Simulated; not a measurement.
# 6 H2O + 1 H2CO in a periodic box: molecular dynamics, part 2 of 3

Aim: see how the packed molecules move, order and perhaps react. The start is relaxed first. Runs: 90 steps of 0.5 fs under a Langevin thermostat at 700 K; 140 steps of 0.5 fs at constant energy, with velocities drawn for 700 K. The molecules were packed at random to 1.057 g/cm³.

DFT r2SCAN+D3(BJ), plane waves, PAW, scalar-relativistic, no spin polarisation. The steps go on from the part before.

## Step 6: The trajectory

The trajectory, every 4 steps (energies from step 0); msd is the mean square displacement from the start, the centre of mass held:

| time (fs) | T (K) | potential energy change (meV/atom) | msd H (Å²) | msd O (Å²) | msd C (Å²) |
| --- | --- | --- | --- | --- | --- |
| 0.0 | 668 | 0.0 | 0.000 | 0.000 | 0.000 |
| 2.0 | 555 | 26.0 | 0.007 | 0.000 | 0.000 |
| 4.0 | 522 | 32.5 | 0.020 | 0.001 | 0.001 |
| 6.0 | 459 | 51.9 | 0.036 | 0.003 | 0.000 |
| 8.0 | 566 | 37.3 | 0.048 | 0.005 | 0.000 |
| 10.0 | 598 | 30.5 | 0.061 | 0.008 | 0.000 |
| 12.0 | 483 | 45.3 | 0.080 | 0.012 | 0.001 |
| 14.0 | 568 | 39.0 | 0.099 | 0.016 | 0.001 |
| 16.0 | 359 | 64.5 | 0.116 | 0.021 | 0.003 |
| 18.0 | 370 | 56.5 | 0.122 | 0.026 | 0.004 |
| 20.0 | 400 | 50.1 | 0.127 | 0.030 | 0.004 |
| 22.0 | 426 | 54.0 | 0.137 | 0.035 | 0.003 |
| 24.0 | 481 | 52.9 | 0.150 | 0.040 | 0.002 |
| 26.0 | 376 | 64.6 | 0.156 | 0.045 | 0.000 |
| 28.0 | 391 | 57.9 | 0.152 | 0.049 | 0.000 |
| 30.0 | 468 | 46.5 | 0.147 | 0.052 | 0.002 |
| 32.0 | 551 | 43.6 | 0.144 | 0.055 | 0.004 |
| 34.0 | 468 | 58.4 | 0.143 | 0.058 | 0.008 |
| 36.0 | 401 | 66.9 | 0.145 | 0.059 | 0.011 |
| 38.0 | 386 | 67.6 | 0.149 | 0.060 | 0.013 |
| 40.0 | 482 | 53.1 | 0.154 | 0.061 | 0.014 |
| 42.0 | 574 | 45.8 | 0.154 | 0.063 | 0.014 |
| 44.0 | 517 | 54.3 | 0.155 | 0.064 | 0.015 |
| 45.0 | 519 | 53.5 | 0.156 | 0.065 | 0.015 |

time (fs), T (K) and a bar:
```
      0.0        668 ##############################
      2.0        555 ####################
      4.0        522 #################
      6.0        459 ############
      8.0        566 #####################
     10.0        598 ########################
     11.5        510 ################
     13.5        540 ###################
     15.5        394 ######
     17.5        327 
     19.5        421 ########
     21.5        409 #######
     23.5        541 ###################
     25.5        387 #####
     27.5        369 ####
     29.5        470 #############
     31.5        529 ##################
     33.5        475 #############
     35.0        416 ########
     37.0        359 ###
     39.0        461 ############
     41.0        545 ###################
     43.0        537 ##################
     45.0        519 #################
```

Pair distribution over the second half of the run:

| r (Å) | g H–H | g O–H | g O–O |
| --- | --- | --- | --- |
| 0.68 | 0.00 | 0.00 | 0.00 |
| 0.84 | 0.00 | 2.57 | 0.00 |
| 1.00 | 0.00 | 11.19 | 0.00 |
| 1.16 | 0.00 | 0.17 | 0.00 |
| 1.32 | 0.32 | 0.00 | 0.00 |
| 1.48 | 1.68 | 0.09 | 0.00 |
| 1.64 | 0.98 | 0.26 | 0.00 |
| 1.80 | 0.24 | 0.39 | 0.00 |
| 1.96 | 0.44 | 1.38 | 0.00 |
| 2.12 | 0.71 | 0.81 | 0.00 |
| 2.28 | 0.88 | 0.50 | 0.00 |
| 2.44 | 1.04 | 0.32 | 0.00 |
| 2.60 | 1.35 | 0.42 | 0.64 |
| 2.76 | 1.06 | 0.83 | 1.65 |
| 2.92 | 1.42 | 1.23 | 5.53 |

First peaks of g(r) (not always the tallest), and, where a minimum follows, the mean number of second-named atoms round a first-named one up to the next minimum:

| pair | peak (Å) | height | minimum (Å) | neighbours |
| --- | --- | --- | --- | --- |
| H–H | 1.56 | 1.8 | 1.80 | 0.9 |
| O–H | 1.00 | 11.2 | 1.24 | 1.7 |

## Step 7: Positions and forces

Positions (Å) and forces (eV/Å):

```xyz
22
Lattice="6.008 0.000 0.000 0.000 6.008 0.000 0.000 0.000 6.008" Properties=species:S:1:pos:R:3:forces:R:3 pbc="T T T" time_fs=9.0 T=656 dE=0.5945
O     5.163    1.889    1.373   -0.060    0.135    1.217
H     6.041    2.285    1.231   -0.174    0.234   -0.244
H     4.862    1.532    0.549    0.251   -0.310   -0.899
O     1.360    3.528    1.153    1.679    0.915   -0.600
H     2.181    3.783    0.586   -1.432   -0.571    0.842
H     1.471    4.083    1.957   -0.304   -0.486   -0.148
O     3.556    4.183    5.708   -0.583   -1.671   -0.968
H     3.931    5.046    5.768    0.609    1.223   -0.383
H     3.606    3.943    4.750   -0.092    0.498    1.016
O    -0.737    0.410    4.900   -0.838    0.431   -0.669
H    -1.195    0.539    4.036    0.527   -0.278    0.848
H    -0.015   -0.191    4.668    0.226    0.017   -0.118
O     4.139    4.706    2.786   -0.738    0.804    1.098
H     4.284    4.559    1.876    0.710   -0.876   -1.379
H     3.489    5.441    2.722    0.116   -0.004    0.425
O     2.677    1.018    2.591   -0.231   -0.281   -0.054
H     3.321    1.636    2.212   -0.069    0.034   -0.152
H     1.955    0.927    1.949    0.299    0.321    0.289
O     0.974    4.509    3.750   -0.232   -1.255    0.640
C     0.424    3.508    4.219   -0.348    2.423    0.006
H     0.057    3.563    5.294    0.561   -0.574   -0.918
H     0.138    2.721    3.530    0.123   -0.728    0.150
22
Lattice="6.008 0.000 0.000 0.000 6.008 0.000 0.000 0.000 6.008" Properties=species:S:1:pos:R:3:forces:R:3 pbc="T T T" time_fs=18.0 T=370 dE=1.2422
O     5.091    1.877    1.352    1.036    0.150   -0.270
H     6.028    2.175    1.207   -0.829    0.242    0.602
H     4.915    1.514    0.477   -0.199   -0.253   -0.075
O     1.420    3.466    1.128    1.604    0.301   -1.175
H     2.213    3.585    0.449   -1.806    0.221    2.213
H     1.635    3.990    1.938   -0.111   -0.498   -0.742
O     3.593    4.189    5.818    0.132   -0.483   -1.078
H     3.944    5.070    5.774    0.375    1.422    0.779
H     3.678    4.071    4.864   -0.332   -0.909   -0.369
O    -0.710    0.471    4.857   -0.265   -0.199    0.212
H    -1.210    0.651    4.053    0.292   -0.011   -0.020
H    -0.121   -0.276    4.611   -0.002    0.595   -0.106
O     4.125    4.764    2.822    0.567   -1.713    3.112
H     4.343    4.532    1.959    0.272   -0.006   -2.130
H     3.688    5.574    2.990   -1.086    1.387   -1.098
O     2.584    1.069    2.621    0.232    0.051   -0.439
H     3.251    1.703    2.301   -0.047   -0.030    0.120
H     2.153    0.821    1.784   -0.027    0.048    0.592
O     0.921    4.520    3.759    0.012    0.753   -0.494
C     0.376    3.546    4.200    1.155   -2.115   -0.159
H     0.201    3.390    5.241   -0.734    0.692    1.411
H     0.286    2.578    3.680   -0.241    0.353   -0.884
22
Lattice="6.008 0.000 0.000 0.000 6.008 0.000 0.000 0.000 6.008" Properties=species:S:1:pos:R:3:forces:R:3 pbc="T T T" time_fs=27.0 T=338 dE=1.4001
O     5.011    1.874    1.338    1.039    0.530    0.782
H     5.945    2.242    1.312   -1.271   -0.479   -0.294
H     4.889    1.349    0.544    0.496    0.071   -0.440
O     1.480    3.412    1.116    1.882    1.627    0.999
H     2.390    3.620    0.635   -1.994   -0.423    0.764
H     1.599    3.953    1.976   -0.535   -1.168   -1.473
O     3.592    4.206    5.851   -0.573   -1.631    1.250
H     3.800    5.109    5.978    0.542    1.329   -0.878
H     3.751    3.889    4.975    0.255    0.512   -0.930
O    -0.706    0.528    4.835    0.723   -0.330    0.035
H    -1.211    0.705    4.035    0.069   -0.136    0.000
H     0.055   -0.037    4.513   -0.860    0.529    0.290
O     4.127    4.793    2.901    0.259   -0.409   -0.579
H     4.442    4.704    2.009    1.034   -1.615   -0.567
H     3.787    5.646    2.682   -1.435    1.678    1.121
O     2.515    1.119    2.639    0.537    0.028    1.816
H     3.192    1.768    2.418   -0.073    0.074   -0.690
H     2.213    0.696    1.857   -0.397   -0.059   -1.115
O     0.904    4.554    3.754   -0.699   -1.220    0.374
C     0.403    3.534    4.257    2.097    2.005   -1.617
H     0.229    3.586    5.315   -0.667   -0.587    0.747
H     0.363    2.652    3.609   -0.429   -0.326    0.406
22
Lattice="6.008 0.000 0.000 0.000 6.008 0.000 0.000 0.000 6.008" Properties=species:S:1:pos:R:3:forces:R:3 pbc="T T T" time_fs=36.0 T=401 dE=1.4716
O     4.972    1.917    1.351    1.283    0.482   -0.249
H     5.839    2.376    1.146   -0.893   -0.337    0.514
H     4.951    1.322    0.590   -0.171   -0.101   -0.152
O     1.461    3.358    1.115   -0.205    0.819    1.479
H     2.321    3.707    0.679   -1.453   -0.097    1.111
H     1.247    3.747    2.050    1.378   -0.431   -2.316
O     3.569    4.235    5.868    0.391   -0.408   -1.643
H     3.843    5.124    5.699    0.402    1.834    1.057
H     3.696    4.083    4.910   -0.480   -1.278    0.042
O    -0.732    0.569    4.840    0.965   -0.066    0.595
H    -1.244    0.897    4.105   -0.076    0.008   -0.543
H     0.155    0.332    4.476   -1.104   -0.021    0.213
O     4.100    4.814    2.943   -0.252   -0.957    2.030
H     4.622    4.405    2.267   -0.217    0.642   -0.992
H     3.592    5.625    2.846    0.192    0.190   -1.095
O     2.489    1.178    2.679    1.395    0.630   -0.153
H     3.077    1.807    2.188   -0.289   -0.084    0.930
H     2.213    0.706    1.906   -1.004   -0.772   -0.523
O     0.885    4.527    3.740    0.898    0.588   -0.554
C     0.487    3.557    4.315   -2.089   -1.621   -0.063
H     0.148    3.521    5.356    0.576    0.498    0.313
H     0.197    2.611    3.771    0.752    0.483   -0.002
22
Lattice="6.008 0.000 0.000 0.000 6.008 0.000 0.000 0.000 6.008" Properties=species:S:1:pos:R:3:forces:R:3 pbc="T T T" time_fs=45.0 T=519 dE=1.1773
O     4.957    2.014    1.362   -0.683   -0.589    0.426
H     5.744    2.524    1.168    0.469    0.156   -0.232
H     4.902    1.368    0.640    0.242    0.337   -0.035
O     1.405    3.287    1.149   -0.782    1.603    3.374
H     2.149    3.785    0.792    0.585    0.144   -0.577
H     1.269    3.780    2.096    0.343   -1.262   -2.362
O     3.550    4.303    5.796   -0.519   -1.131    1.866
H     3.687    5.218    5.646    0.426    1.138   -0.823
H     3.523    3.858    4.966    0.078    0.058   -1.102
O    -0.740    0.617    4.897    0.017    0.713   -1.094
H    -1.298    0.909    4.144    0.102   -0.409    0.665
H     0.115    0.544    4.429   -0.358   -0.465    0.632
O     4.068    4.808    3.019   -1.088    1.681   -1.373
H     4.565    4.453    2.284    0.179   -0.346   -0.173
H     3.592    5.598    2.579    0.727   -1.388    1.330
O     2.489    1.194    2.723    1.619    0.663    0.809
H     2.950    1.897    2.203   -0.701   -0.792    0.188
H     1.852    0.770    2.177   -0.852   -0.078   -0.885
O     0.849    4.515    3.721   -0.453   -0.967   -0.365
C     0.460    3.546    4.362    1.822    0.667    0.586
H     0.504    3.615    5.489   -0.726   -0.195   -0.886
H     0.378    2.547    3.880   -0.446    0.461    0.029
```

Reading of run 1. Against a set 700 K the second half averages 464 K with a spread of 67 K (in equilibrium 22 atoms would scatter by about 122 K, over a far longer run); 55 meV/atom has gone into potential energy, and a thermostat that acts over some 50 fs has not made it up in 45 fs. Over the second half H atoms stand 0.4 Å (root mean square) from where they began, and the farthest move is 0.8 Å.

## Step 8: Run 2

140 steps of 0.5 fs at constant energy, with velocities drawn for 700 K, starting from the last frame of an earlier run, with new velocities.

Contents of input.yaml:

```yaml
accuracy: low
crystal:
  lattice:
    - [6.008322, 0.0, 0.0]
    - [0.0, 6.008322, 0.0]
    - [0.0, 0.0, 6.008322]
  atoms:
    - { symbol: O, position: [0.82506216, 0.33517121, 0.22663532] }
    - { symbol: H, position: [0.95598654, 0.42003385, 0.1943742] }
    - { symbol: H, position: [0.81590723, 0.22772086, 0.1064994] }
    - { symbol: O, position: [0.23386976, 0.54703292, 0.1912178] }
    - { symbol: H, position: [0.35764911, 0.63001708, 0.13178867] }
    - { symbol: H, position: [0.21120358, 0.62917266, 0.34883054] }
    - { symbol: O, position: [0.59090691, 0.71624504, 0.96464207] }
    - { symbol: H, position: [0.61365179, 0.86843542, 0.93973221] }
    - { symbol: H, position: [0.58628188, 0.64211409, 0.82659102] }
    - { symbol: O, position: [-0.12307372, 0.10263134, 0.81502014] }
    - { symbol: H, position: [-0.21597467, 0.15134197, 0.6896789] }
    - { symbol: H, position: [0.01908416, 0.09054152, 0.73705355] }
    - { symbol: O, position: [0.67698415, 0.80028629, 0.50252344] }
    - { symbol: H, position: [0.75981224, 0.74106973, 0.38012603] }
    - { symbol: H, position: [0.59786396, 0.93168869, 0.42919005] }
    - { symbol: O, position: [0.41420107, 0.19876809, 0.45314432] }
    - { symbol: H, position: [0.49100972, 0.31577194, 0.36663518] }
    - { symbol: H, position: [0.30820167, 0.12812166, 0.36237446] }
    - { symbol: O, position: [0.14122066, 0.75145669, 0.61937034] }
    - { symbol: C, position: [0.07663228, 0.59011619, 0.72600749] }
    - { symbol: H, position: [0.08388501, 0.60161022, 0.91354321] }
    - { symbol: H, position: [0.06292406, 0.42387678, 0.64584062] }
basis:
  ecutwfc: 500.0
kpoints:
  mp_grid: { grid: [1, 1, 1] }
hamiltonian:
  xc: r2scan
  dispersion: d3bj
scf:
  occupations: { method: fermi_dirac, width: 0.05 }
  lower_state_search: "off"
md:
  timestep: 0.5
  n_steps: 140
  ensemble: nve
  temperature: 700.0
  initial_velocities: maxwell_boltzmann
  seed: 462998
```

Launch:

```
> dft run input.yaml --threads 1 --pin off --max-ram 3072MiB --backend cpu --events-out ev --progress --plain --runs-dir out
```

What it wrote, shortened:

```text
Warning: md: disabling space-group detection — thermal motion breaks the input geometry's symmetry, so no spatial operation reduces the k-mesh or symmetrises the density; time reversal is kept, so that k and −k are solved as one point where they differ and the mesh holds both, and exact [...]
Warning: the engine holds no damping parameters fitted to this dispersion correction and functional, so the run takes those fitted to r2scan beside the three-body term, which d3bj leaves out (hamiltonian.dispersion, under Limitations)
settings of this run that can trade accuracy for cost: accuracy: low. Do not mix this run's numbers with those of runs without the same settings; the input reference describes each key
[...]
Warning: RAYON_NUM_THREADS=1 ignored (pool sized by the plan → 1); use --threads N
[...]
md step     2: t =     1.00 fs  T =   706.2 K  F+E_penalty+E_count = -4454.89790088 eV  E_kin = 1.916928 eV  conserved = -4452.98097272 eV  (8 SCF iters)
[...]
md step     4: t =     2.00 fs  T =   640.9 K  F+E_penalty+E_count = -4454.71815121 eV  E_kin = 1.739661 eV  conserved = -4452.97848986 eV  (8 SCF iters)
[...]
md step     6: t =     3.00 fs  T =   566.8 K  F+E_penalty+E_count = -4454.51340199 eV  E_kin = 1.538541 eV  conserved = -4452.97486127 eV  (4 SCF iters)
md step     7: t =     3.50 fs  T =   552.2 K  F+E_penalty+E_count = -4454.47196029 eV  E_kin = 1.498916 eV  conserved = -4452.97304419 eV  (4 SCF iters)
md step     8: t =     4.00 fs  T =   565.6 K  F+E_penalty+E_count = -4454.50885743 eV  E_kin = 1.535255 eV  conserved = -4452.97360195 eV  (4 SCF iters)
```

## Step 9: The log goes on: dynamics from the last frame of the run before

Output, continued, shortened:

```text
md step     9: t =     4.50 fs  T =   603.2 K  F+E_penalty+E_count = -4454.61457247 eV  E_kin = 1.637308 eV  conserved = -4452.97726402 eV  (5 SCF iters)
[...]
md step    24: t =    12.00 fs  T =   602.7 K  F+E_penalty+E_count = -4454.61387748 eV  E_kin = 1.635927 eV  conserved = -4452.97795003 eV  (4 SCF iters)
[...]
  atom   7  O     -0.30872374    -0.03152614    -1.80963876
  atom   8  H      0.52792725     0.89109854     1.06016007
[...]
--- MD trajectory: 140 steps, t = 0.0 → 70.0 fs ---
  final state: T = 598.8 K   F+E_penalty+E_count = -4454.60878619 eV   E_kin = 1.625322 eV
  conserved energy: peak-to-peak 1.462e-2 eV (6.645e-4 eV/atom) over 70.0 fs
settings of this run that can trade accuracy for cost: accuracy: low. Do not mix this run's numbers with those of runs without the same settings; the input reference describes each key
```

Run time: 18 min. Hardware: 1 thread of Arm Neoverse V1, shared host; peak memory 0.49 GiB.

## Step 10: The trajectory

The trajectory, every 6 steps (energies from step 0); msd is the mean square displacement from the start, the centre of mass held:

| time (fs) | T (K) | potential energy change (meV/atom) | total energy change (meV/atom) | msd H (Å²) | msd O (Å²) | msd C (Å²) |
| --- | --- | --- | --- | --- | --- | --- |
| 0.0 | 700 | 0.0 | 0.00 | 0.000 | 0.000 | 0.000 |
| 3.0 | 567 | 16.8 | 0.36 | 0.015 | 0.001 | 0.000 |
| 6.0 | 658 | 5.1 | -0.04 | 0.045 | 0.002 | 0.002 |
| 9.0 | 672 | 3.5 | 0.07 | 0.085 | 0.005 | 0.004 |
| 12.0 | 603 | 12.2 | 0.22 | 0.133 | 0.009 | 0.009 |
| 15.0 | 545 | 19.1 | 0.00 | 0.187 | 0.014 | 0.015 |
| 18.0 | 558 | 17.6 | 0.05 | 0.229 | 0.020 | 0.018 |
| 21.0 | 587 | 14.1 | 0.20 | 0.257 | 0.028 | 0.021 |
| 24.0 | 609 | 11.2 | 0.00 | 0.290 | 0.036 | 0.028 |
| 27.0 | 534 | 20.6 | 0.12 | 0.318 | 0.044 | 0.033 |
| 30.0 | 568 | 16.5 | 0.20 | 0.345 | 0.054 | 0.031 |
| 33.0 | 650 | 6.2 | 0.02 | 0.380 | 0.063 | 0.031 |
| 36.0 | 564 | 16.9 | 0.16 | 0.410 | 0.072 | 0.037 |
| 39.0 | 570 | 16.2 | 0.20 | 0.432 | 0.081 | 0.046 |
| 42.0 | 566 | 16.8 | 0.27 | 0.445 | 0.088 | 0.057 |
| 45.0 | 510 | 23.6 | 0.14 | 0.465 | 0.096 | 0.071 |
| 48.0 | 432 | 33.2 | 0.18 | 0.477 | 0.104 | 0.082 |
| 51.0 | 506 | 24.3 | 0.30 | 0.485 | 0.109 | 0.081 |
| 54.0 | 554 | 18.2 | 0.22 | 0.525 | 0.113 | 0.074 |
| 57.0 | 543 | 19.5 | 0.09 | 0.552 | 0.118 | 0.073 |
| 60.0 | 460 | 30.0 | 0.46 | 0.554 | 0.122 | 0.082 |
| 63.0 | 592 | 13.6 | 0.26 | 0.595 | 0.125 | 0.101 |
| 66.0 | 658 | 5.3 | 0.10 | 0.606 | 0.130 | 0.129 |
| 69.0 | 505 | 24.5 | 0.52 | 0.602 | 0.137 | 0.164 |
| 70.0 | 599 | 12.5 | -0.03 | 0.616 | 0.139 | 0.176 |

time (fs), T (K) and a bar:
```
      0.0        700 ##############################
      3.0        567 ##############
      6.0        658 #########################
      9.0        672 ###########################
     12.0        603 ##################
     15.0        545 ###########
     18.5        562 #############
     21.5        604 ##################
     24.5        545 ###########
     27.5        537 ##########
     30.5        577 ###############
     33.5        619 ####################
     36.5        533 ##########
     39.5        602 ##################
     42.5        544 ###########
     45.5        466 ##
     48.5        453 
     51.5        546 ###########
     55.0        476 ###
     58.0        544 ###########
     61.0        573 ###############
     64.0        564 ##############
     67.0        658 #########################
     70.0        599 ##################
```

Pair distribution over the second half of the run:

| r (Å) | g H–H | g O–H | g O–O |
| --- | --- | --- | --- |
| 0.68 | 0.00 | 0.00 | 0.00 |
| 0.84 | 0.00 | 2.46 | 0.00 |
| 1.00 | 0.00 | 11.13 | 0.00 |
| 1.16 | 0.00 | 0.27 | 0.00 |
| 1.32 | 0.23 | 0.00 | 0.00 |
| 1.48 | 1.62 | 0.16 | 0.00 |
| 1.64 | 1.03 | 0.52 | 0.00 |
| 1.80 | 0.31 | 0.61 | 0.00 |
| 1.96 | 0.35 | 0.47 | 0.00 |
| 2.12 | 0.74 | 0.64 | 0.00 |
| 2.28 | 1.41 | 0.71 | 0.00 |
| 2.44 | 1.10 | 0.75 | 0.47 |
| 2.60 | 1.40 | 0.89 | 1.15 |
| 2.76 | 1.39 | 0.80 | 2.13 |
| 2.92 | 1.12 | 1.23 | 1.61 |

First peaks of g(r) (not always the tallest), and, where a minimum follows, the mean number of second-named atoms round a first-named one up to the next minimum:

| pair | peak (Å) | height | minimum (Å) | neighbours |
| --- | --- | --- | --- | --- |
| H–H | 1.56 | 1.7 | 1.80 | 0.9 |
| O–H | 1.00 | 11.1 | 1.24 | 1.7 |

[end of part 2 of 3]
